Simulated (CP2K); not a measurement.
# BLYP-D3(BJ)/DZVP-MOLOPT-SR-GTH (core potential) run of SiHCl2OF (SMILES O[Si](F)(Cl)Cl)

Aim: the vertical ionisation energy of SiHCl2OF at BLYP-D3(BJ)/DZVP-MOLOPT-SR-GTH (core potential), from 2 runs. 

Program for the calculation: CP2K 2026.2.

2 further runs of the same task are left out: 2 set aside as unsound or not needed.

## (1) The molecule

SiHCl2OF has 6 atoms, charge 0, and is taken as a singlet. SMILES: `O[Si](F)(Cl)Cl`. The coordinates come from a PBE0-D4/def2-TZVP relaxation. This is one conformer, not always the lowest.

Bond lengths: O1–Si2 1.612 Å, Si2–F3 1.579 Å, Si2–Cl4 2.026 Å, Si2–Cl5 2.011 Å, O1–H6 0.959 Å. Angles: O1–Si2–F3 111.1°, O1–Si2–Cl4 111.7°, O1–Si2–Cl5 107.8°, F3–Si2–Cl4 106.6°, F3–Si2–Cl5 108.3°, Cl4–Si2–Cl5 111.3°, Si2–O1–H6 118.9°.

## (2) The energy at BLYP-D3(BJ)/DZVP-MOLOPT-SR-GTH (core potential)

Contents of molecule.xyz:

```xyz
6

O     -0.507700     0.453700     1.122500
Si     0.219500     0.013400    -0.247400
F      1.583200    -0.726700     0.044400
Cl    -0.921300    -1.272900    -1.319600
Cl     0.618000     1.683900    -1.294500
H     -0.949600    -0.215500     1.648500
```

Contents of calc.inp:

```
&FORCE_EVAL
   METHOD QS
   &DFT
      BASIS_SET_FILE_NAME BASIS_MOLOPT
      POTENTIAL_FILE_NAME GTH_POTENTIALS
      CHARGE 0
      MULTIPLICITY 1
      &QS
         METHOD GPW
         EPS_DEFAULT 1.0E-10
      &END QS
      &MGRID
         CUTOFF 400
         REL_CUTOFF 50
         NGRIDS 4
      &END MGRID
      &POISSON
         PERIODIC NONE
         POISSON_SOLVER MULTIPOLE
      &END POISSON
      &SCF
         SCF_GUESS ATOMIC
         EPS_SCF 1.0E-06
         MAX_SCF 150
         ADDED_MOS 5
         &DIAGONALIZATION
            ALGORITHM STANDARD
         &END DIAGONALIZATION
         &MIXING
            METHOD BROYDEN_MIXING
            ALPHA 0.3
            NBUFFER 8
         &END MIXING
      &END SCF
      &XC
         &XC_FUNCTIONAL BLYP
         &END XC_FUNCTIONAL
         &VDW_POTENTIAL
            POTENTIAL_TYPE PAIR_POTENTIAL
            &PAIR_POTENTIAL
               TYPE DFTD3(BJ)
               PARAMETER_FILE_NAME dftd3.dat
               REFERENCE_FUNCTIONAL BLYP
               R_CUTOFF 15
            &END PAIR_POTENTIAL
         &END VDW_POTENTIAL
      &END XC
      &PRINT
         &MOMENTS
            PERIODIC F
            REFERENCE COM
            MAX_MOMENT 1
         &END MOMENTS
         &MO ON
            ENERGIES T
            OCCUPATION_NUMBERS T
            NDIGITS 6
            &EACH
               QS_SCF 0
            &END EACH
            ADD_LAST NUMERIC
         &END MO
         &HIRSHFELD OFF
         &END HIRSHFELD
      &END PRINT
   &END DFT
   &SUBSYS
      &CELL
         ABC [angstrom] 9.5 10 10
         PERIODIC NONE
      &END CELL
      &TOPOLOGY
         COORD_FILE_NAME molecule.xyz
         COORD_FILE_FORMAT XYZ
         &CENTER_COORDINATES
         &END CENTER_COORDINATES
      &END TOPOLOGY
      &KIND O
         BASIS_SET DZVP-MOLOPT-SR-GTH-q6
         POTENTIAL GTH-BLYP-q6
      &END KIND
      &KIND Si
         BASIS_SET DZVP-MOLOPT-SR-GTH-q4
         POTENTIAL GTH-BLYP-q4
      &END KIND
      &KIND F
         BASIS_SET DZVP-MOLOPT-SR-GTH-q7
         POTENTIAL GTH-BLYP-q7
      &END KIND
      &KIND Cl
         BASIS_SET DZVP-MOLOPT-SR-GTH-q7
         POTENTIAL GTH-BLYP-q7
      &END KIND
      &KIND H
         BASIS_SET DZVP-MOLOPT-SR-GTH-q1
         POTENTIAL GTH-BLYP-q1
      &END KIND
   &END SUBSYS
&END FORCE_EVAL
&GLOBAL
   PROJECT_NAME calc
   RUN_TYPE ENERGY
   PRINT_LEVEL MEDIUM
&END GLOBAL
```

Launch:

```console
OMP_NUM_THREADS=1 cp2k.psmp -i calc.inp > calc.out 2>&1
```

The log of the run:

```text
CP2K| version string:                                       CP2K version 2026.2
 CP2K| Input file name                                                  calc.inp

 GLOBAL| Basis set file name                                        BASIS_MOLOPT
 GLOBAL| Potential file name                                      GTH_POTENTIALS
 GLOBAL| Coordinate file name                                       molecule.xyz
 GLOBAL| Method name                                                        CP2K
 GLOBAL| Project name                                                       calc
 GLOBAL| Run type                                                         ENERGY
 GLOBAL| FFT library                                                       FFTW3
 GLOBAL| Diagonalization library                                       ScaLAPACK
 GLOBAL| Global print level                                               MEDIUM
 GLOBAL| Total number of message passing processes                             1
 GLOBAL| Number of threads for this process                                    1
 GLOBAL| CPU model name                                                  UNKNOWN

 CELL| Volume [angstrom^3]:                                           950.000000
 CELL| Vector a [angstrom]:       9.500     0.000     0.000   |a| =     9.500000
 CELL| Vector b [angstrom]:       0.000    10.000     0.000   |b| =    10.000000
 CELL| Vector c [angstrom]:       0.000     0.000    10.000   |c| =    10.000000
 CELL| Angle (b,c), alpha [degree]:                                    90.000000
 CELL| Angle (a,c), beta  [degree]:                                    90.000000
 CELL| Angle (a,b), gamma [degree]:                                    90.000000
 CELL| Numerically orthorhombic:                                             YES
 CELL| Periodicity                                                          NONE

 GENERATE|  Preliminary Number of Bonds generated:                             0
 GENERATE|  Achieved consistency in connectivity generation.

 PW_GRID| Information for grid number                                          1
 PW_GRID| Cutoff [a.u.]                                                     31.8
 PW_GRID| spherical cutoff:                                                   NO
 PW_GRID|   Bounds   1              0      49                Points:          50
 PW_GRID|   Bounds   2              0      49                Points:          50
 PW_GRID|   Bounds   3              0      49                Points:          50
 PW_GRID| Volume element (a.u.^3)  0.5129E-01     Volume (a.u.^3)      6410.9179
 PW_GRID| Grid span                                                    HALFSPACE

 DFT| Spin restricted Kohn-Sham (RKS) calculation                            RKS
 DFT| Multiplicity                                                             1
 DFT| Number of spin states                                                    1
 DFT| Charge                                                                   0
 DFT| Self-interaction correction (SIC)                                       NO
 DFT| Cutoffs: density                                              1.000000E-10
 DFT|          gradient                                             1.000000E-10
 DFT|          tau                                                  1.000000E-10
 DFT|          cutoff_smoothing_range                               0.000000E+00
 DFT| XC density smoothing                                                  NONE
 DFT| XC derivatives                                                          PW

 FUNCTIONAL| BECKE88:
 FUNCTIONAL| LYP:

 vdW POTENTIAL|                                                   Pair Potential
 vdW POTENTIAL|          DFT-D3 (Version 3.1)
 vdW POTENTIAL|          Potential Form: S. Grimme et al, JCP 132: 154104 (2010)
 vdW POTENTIAL|          BJ Damping: S. Grimme et al, JCC 32: 1456 (2011)
 vdW POTENTIAL|          Cutoff Radius [Bohr]:                             28.35
 vdW POTENTIAL|          s6 Scaling Factor:                               1.0000
 vdW POTENTIAL|          a1 Damping Factor:                               0.4298
 vdW POTENTIAL|          s8 Scaling Factor:                               2.6996
 vdW POTENTIAL|          a2 Damping Factor:                               4.2359
 vdW POTENTIAL|          Cutoff for CN calculation:                   0.1000E-05

 QS| Method:                                                                 GPW
 QS| Density plane wave grid type                        NON-SPHERICAL FULLSPACE
 QS| Number of grid levels:                                                    4
 QS| Density cutoff [a.u.]:                                                200.0
 QS| Multi grid cutoff [a.u.]: 1) grid level                               200.0
 QS|                           2) grid level                                66.7
 QS|                           3) grid level                                22.2
 QS|                           4) grid level                                 7.4
 QS| Grid level progression factor:                                          3.0
 QS| Relative density cutoff [a.u.]:                                        25.0
 QS| Interaction thresholds: eps_pgf_orb:                                1.0E-05
 QS|                         eps_filter_matrix:                          0.0E+00
 QS|                         eps_core_charge:                            1.0E-12
 QS|                         eps_rho_gspace:                             1.0E-10
 QS|                         eps_rho_rspace:                             1.0E-10
 QS|                         eps_gvg_rspace:                             1.0E-05
[... 180 lines left out ...]
  Step     Update method      Time    Convergence         Total energy    Change
[... 3 lines left out ...]
  Decoupling Energy:                                               0.0000611774
[... 3 lines left out ...]
  Decoupling Energy:                                               0.0000848277
[... 3 lines left out ...]
  Decoupling Energy:                                               0.0001126943
[... 3 lines left out ...]
  Decoupling Energy:                                               0.0001305292
[... 3 lines left out ...]
  Decoupling Energy:                                               0.0001417034
[... 3 lines left out ...]
  Decoupling Energy:                                               0.0001432476
[... 3 lines left out ...]
  Decoupling Energy:                                               0.0001428626
[... 3 lines left out ...]
  Decoupling Energy:                                               0.0001428616
[... 3 lines left out ...]
  Decoupling Energy:                                               0.0001428191
[... 3 lines left out ...]
  Decoupling Energy:                                               0.0001428228
[... 3 lines left out ...]
  Decoupling Energy:                                               0.0001428239
[... 3 lines left out ...]
  Decoupling Energy:                                               0.0001428239
[... 3 lines left out ...]
  Decoupling Energy:                                               0.0001428232
[... 3 lines left out ...]
  Decoupling Energy:                                               0.0001428228
[... 3 lines left out ...]
  Decoupling Energy:                                               0.0001428174
[... 3 lines left out ...]
  Decoupling Energy:                                               0.0001428184
[... 3 lines left out ...]
  Decoupling Energy:                                               0.0001428185
[... 3 lines left out ...]
  Decoupling Energy:                                               0.0001428173
[... 3 lines left out ...]
  Decoupling Energy:                                               0.0001428165
[... 3 lines left out ...]
  Decoupling Energy:                                               0.0001428167
[... 3 lines left out ...]
  Decoupling Energy:                                               0.0001428176
[... 3 lines left out ...]
  Decoupling Energy:                                               0.0001428159
[... 3 lines left out ...]
  Decoupling Energy:                                               0.0001428141
[... 2 lines left out ...]
  *** SCF run converged in    46 steps ***

  Electronic density on regular grids:        -31.9999999065        0.0000000935
  Core density on regular grids:               31.9999999978       -0.0000000022
  Total charge density on r-space grids:        0.0000000913
  Total charge density g-space grids:           0.0000000913

  Overlap energy of the core charge distribution:               0.00000005326485
  Self energy of the core charge distribution:               -185.45575514224589
  Core Hamiltonian energy:                                     48.65949568593644
  Hartree energy:                                              77.56513090455790
  Exchange-correlation energy:                                -15.58546169665186
  Dispersion energy:                                           -0.01368484973850

  Total energy:                                               -74.83027504487707

 MO| EIGENVALUES AND OCCUPATION NUMBERS
 MO|
 MO|  Index      Eigenvalue [a.u.]        Eigenvalue [eV]             Occupation
 MO|      1              -1.115731             -30.360572               2.000000
 MO|      2              -0.959019             -26.096230               2.000000
 MO|      3              -0.787400             -21.426246               2.000000
[... 17 lines of this table left out ...]
 MO|     21               0.114416               3.113424               0.000000
 MO| Sum:                                                              32.000000
 MO| E(Fermi):           -0.290381 a.u.         -7.901655 eV
 MO| Band gap:            0.278084 a.u.          7.567052 eV

 !-----------------------------------------------------------------------------!
                     Mulliken Population Analysis

 #  Atom  Element  Kind  Atomic population                           Net charge
       1     O        1          6.312539                             -0.312539
       2     Si       2          3.396017                              0.603983
       3     F        3          7.279965                             -0.279965
       4     Cl       4          7.095439                             -0.095439
       5     Cl       4          7.077709                             -0.077709
       6     H        5          0.838330                              0.161670
 # Total charge                             32.000000                 -0.000000

 !-----------------------------------------------------------------------------!

 ELECTRIC/MAGNETIC MOMENTS
  Reference Point [Bohr]              8.60724682      9.17484116      8.02974083
  Charges
    Electronic=    -32.00000000    Core=    32.00000000    Total=    -0.00000000
  Dipoles are based on the traditional operator.
  Dipole moment [Debye]
    X= -0.1189166E+01 Y= -0.6598647E+00 Z=  0.9130226E+00  Total=      1.6380318

 ENERGY| Total FORCE_EVAL ( QS ) energy [hartree]            -74.830275044877069

 MEMORY| Estimated peak process memory [MiB]                                1422

 -------------------------------------------------------------------------------
 ----                             MULTIGRID INFO                            ----
 -------------------------------------------------------------------------------
 count for grid        1:          22521          cutoff [a.u.]          200.00
 count for grid        2:          13076          cutoff [a.u.]           66.67
 count for grid        3:           7948          cutoff [a.u.]           22.22
 count for grid        4:           1351          cutoff [a.u.]            7.41
 total gridlevel count  :          44896

 -------------------------------------------------------------------------------
 -                                                                             -
 -                                T I M I N G                                  -
 -                                                                             -
 -------------------------------------------------------------------------------
 SUBROUTINE                       CALLS  ASD         SELF TIME        TOTAL TIME
                                MAXIMUM       AVERAGE  MAXIMUM  AVERAGE  MAXIMUM
 CP2K                                 1  1.0    0.078    0.078   51.573   51.573
 qs_energies                          1  2.0    0.000    0.000   50.933   50.933
 scf_env_do_scf                       1  3.0    0.000    0.000   50.361   50.361
 scf_env_do_scf_inner_loop           46  4.0    0.004    0.004   50.361   50.361
 qs_ks_update_qs_env                 46  5.0    0.000    0.000   34.286   34.286
 rebuild_ks_matrix                   46  6.0    0.000    0.000   34.283   34.283
 qs_ks_build_kohn_sham_matrix        46  7.0    0.005    0.005   34.283   34.283
 fft_wrap_pw1pw2                    833 10.1    0.015    0.015   30.889   30.889
 fft_wrap_pw1pw2_200                554 11.4    0.158    0.158   29.833   29.833
 qs_vxc_create                       46  8.0    0.001    0.001   25.298   25.298
 xc_vxc_pw_create                    46  9.0    0.407    0.407   25.297   25.297
 fft3d_s                            834 12.1   18.725   18.725   18.735   18.735
 xc_pw_derive                       276 11.0    0.003    0.003   16.851   16.851
 xc_pw_divergence                    46 10.0    0.001    0.001   12.634   12.634
 xc_rho_set_and_dset_create          46 10.0    1.470    1.470   12.118   12.118
 -------------------------------------------------------------------------------

 -------------------------------------------------------------------------------
```

It took 52 s on 1 thread of Arm Neoverse V1, shared host; peak memory 1.4 GiB.

(Part 1 of 2 ends here.)
